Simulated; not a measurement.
**Be started in the widest void in rocksalt SrO, 65 atoms, charge +1**

Wanted: geometry, formation energy and gap levels of the defect, compared across PBEsol, HSE06 and r²SCAN.

Method: density functional theory, PAW datasets, plane waves.

### 1 The system as built

65 atoms (32 O, 32 Sr, 1 Be); a = 10.245 Å, b = 10.245 Å, c = 10.245 Å, α = 90.00°, β = 90.00°, γ = 90.00°. All atoms were shaken off their sites by about 0.02 Å along each axis. Defect site 1: (0.375, 0.375, 0.375). Starting moments add up to 1 μB.

Plan of the steps: (2) PBEsol relaxation at the single k point (¼, ¼, ¼), on 1 × NVIDIA GB200 with 8 threads of Arm Neoverse-V2; (3) HSE06 single point at the single k point (¼, ¼, ¼), on 1 × NVIDIA GB200 with 8 threads of Arm Neoverse-V2; (4) r²SCAN single point at the single k point (¼, ¼, ¼), on 1 × NVIDIA GB200 with 8 threads of Arm Neoverse-V2.

### 2 Relaxation of the positions (PBEsol)

Contents of in.yaml:

```yaml
crystal:
  lattice:
    - [10.245493, 0.000000, 0.000000]
    - [0.000000, 10.245493, 0.000000]
    - [0.000000, 0.000000, 10.245493]
  atoms:
    - { symbol: O, position: [0.247172, 0.003415, 0.999607] }
    - { symbol: O, position: [0.248923, 0.002710, 0.500754] }
    - { symbol: O, position: [0.251628, 0.503373, 0.000175] }
    - { symbol: O, position: [0.251377, 0.499710, 0.500960], spin: 0.111 }
    - { symbol: O, position: [0.752561, 0.001730, 0.997283] }
    - { symbol: O, position: [0.751616, 0.000908, 0.498332] }
    - { symbol: O, position: [0.752961, 0.495405, 0.995682] }
    - { symbol: O, position: [0.748070, 0.496884, 0.501341] }
    - { symbol: O, position: [0.998464, 0.247611, 0.999558] }
    - { symbol: O, position: [0.003965, 0.249279, 0.501612] }
    - { symbol: O, position: [0.001527, 0.750522, 0.998042] }
    - { symbol: O, position: [0.000337, 0.748056, 0.502130] }
    - { symbol: O, position: [0.500366, 0.250581, 0.000013] }
    - { symbol: O, position: [0.499402, 0.245310, 0.500858], spin: 0.111 }
    - { symbol: O, position: [0.497738, 0.749323, 0.003786] }
    - { symbol: O, position: [0.499230, 0.749752, 0.501158] }
    - { symbol: O, position: [0.998555, 0.000265, 0.249948] }
    - { symbol: O, position: [0.997900, 0.998921, 0.748243] }
    - { symbol: O, position: [0.002300, 0.499962, 0.247366] }
    - { symbol: O, position: [0.000103, 0.496094, 0.749055] }
    - { symbol: O, position: [0.499430, 0.002297, 0.247141] }
    - { symbol: O, position: [0.500182, 0.001393, 0.745775] }
    - { symbol: O, position: [0.499467, 0.495100, 0.247303], spin: 0.111 }
    - { symbol: O, position: [0.501708, 0.499838, 0.749024] }
    - { symbol: O, position: [0.248854, 0.252764, 0.252227], spin: 0.111 }
    - { symbol: O, position: [0.249802, 0.249054, 0.751113] }
    - { symbol: O, position: [0.248816, 0.748312, 0.251475] }
    - { symbol: O, position: [0.250580, 0.751071, 0.748398] }
    - { symbol: O, position: [0.749877, 0.250089, 0.250616] }
    - { symbol: O, position: [0.748120, 0.247541, 0.749945] }
    - { symbol: O, position: [0.750300, 0.753151, 0.251201] }
    - { symbol: O, position: [0.749206, 0.744398, 0.750227] }
    - { symbol: Sr, position: [0.000848, 0.002419, 0.000299] }
    - { symbol: Sr, position: [0.999514, 0.999403, 0.499363] }
    - { symbol: Sr, position: [0.001925, 0.499498, 0.000344] }
    - { symbol: Sr, position: [0.999874, 0.501132, 0.500059] }
    - { symbol: Sr, position: [0.497820, 0.999873, 0.001332] }
    - { symbol: Sr, position: [0.504384, 0.001324, 0.505022] }
    - { symbol: Sr, position: [0.497511, 0.498411, 0.996984] }
    - { symbol: Sr, position: [0.499140, 0.500330, 0.499378], spin: 0.111 }
    - { symbol: Sr, position: [0.251390, 0.249037, 0.999217] }
    - { symbol: Sr, position: [0.250257, 0.246892, 0.501834], spin: 0.111 }
    - { symbol: Sr, position: [0.248942, 0.748723, 0.997888] }
    - { symbol: Sr, position: [0.250008, 0.749179, 0.500565] }
    - { symbol: Sr, position: [0.750617, 0.247360, 0.996683] }
    - { symbol: Sr, position: [0.752287, 0.251067, 0.500409] }
    - { symbol: Sr, position: [0.752732, 0.749914, 0.000313] }
    - { symbol: Sr, position: [0.749253, 0.751111, 0.500915] }
    - { symbol: Sr, position: [0.250510, 0.001720, 0.250609] }
    - { symbol: Sr, position: [0.248723, 0.999005, 0.749330] }
    - { symbol: Sr, position: [0.252351, 0.497739, 0.251745], spin: 0.111 }
    - { symbol: Sr, position: [0.251795, 0.499610, 0.749613] }
    - { symbol: Sr, position: [0.752386, 0.001080, 0.247285] }
    - { symbol: Sr, position: [0.752165, 0.998731, 0.751474] }
    - { symbol: Sr, position: [0.750347, 0.500579, 0.248548] }
    - { symbol: Sr, position: [0.749075, 0.499952, 0.746355] }
    - { symbol: Sr, position: [0.001356, 0.250897, 0.248559] }
    - { symbol: Sr, position: [0.001105, 0.247618, 0.748591] }
    - { symbol: Sr, position: [0.000114, 0.751660, 0.250001] }
    - { symbol: Sr, position: [0.001911, 0.748952, 0.752468] }
    - { symbol: Sr, position: [0.499881, 0.250424, 0.246702], spin: 0.111 }
    - { symbol: Sr, position: [0.503138, 0.251995, 0.751612] }
    - { symbol: Sr, position: [0.500668, 0.750305, 0.251854] }
    - { symbol: Sr, position: [0.498770, 0.749474, 0.749459] }
    - { symbol: Be, position: [0.376348, 0.374978, 0.374930], spin: 0.111 }
  symmetry: { detect: false }
kpoints:
  mp_grid: { grid: [1, 1, 1], shift: [0.25, 0.25, 0.25] }
hamiltonian:
  xc: pbesol
total_charge: 1
magnetization:
  spin_polarized: true
scf:
  occupations: { method: fermi_dirac, width: 0.01 }
relax:
  f_tol: 0.03
  max_steps: 80
  escape_saddle: false
  adjacent_minimum: "off"
output:
  forces: true
  eigenvalues: true
  populations: true
  charged_corrections: { epsilon: 14.5 }
```

Command:

```console
$ dft run in.yaml --threads 8 --pin off --max-ram 118750MiB --runs-dir r --events-out ev --progress --plain --backend cuda --devices 0, --max-vram 170GiB
```

After this run come: Single point with HSE06; r²SCAN single point.

**Question.** What will these runs give? Wanted: for each run, formation energy; host gap; top filled to lowest empty; moment.

**Answer**, as computed:

| level | time | formation energy (eV) | host gap (eV) | top filled to lowest empty (eV) | moment (μB) |
| --- | --- | --- | --- | --- | --- |
| PBEsol, relaxation | 6.2 s (GPU) | 0.30 | 3.12 | 0.16 | 1.00 |
| HSE06 | 29 s (GPU) | -0.16 | 4.75 | 0.38 | 1.00 |
| r²SCAN | 6.6 s (GPU) | 0.59 | 3.72 | 0.11 | 0.99 |

```
     quantity                             value
   relaxation  7 recorded steps, 5.82 eV gained
largest shift                      0.52 Å (O14)
```

**Reading.** The relaxation lowers the energy by 5.82 eV; the largest shift is 0.52 Å (O14). The formation energy at E_F = VBM goes from 0.30 eV (PBEsol) to -0.16 eV (HSE06), as the host gap goes from 3.12 to 4.75 eV. The reservoirs are the elements' reference phases; where the defect changes the composition, the value depends on that choice. r²SCAN shows no level inside the gap that the count of atoms sharing it marks as tightly localised. Exact exchange costs time: HSE06 ran about 4.3 times as long as r²SCAN on the same kind of device. The one k point lies off Γ, so the host's band edges aren't sampled; a defect level near or above the conduction edge can stay filled here though it would empty into the band on a fuller mesh. The host's edges were read at Γ, so band-like levels at this k point need not coincide with them. Finite-cell errors of some tenths of an eV remain in such numbers. The dielectric constant of 14.5 in the correction is an assumed value.
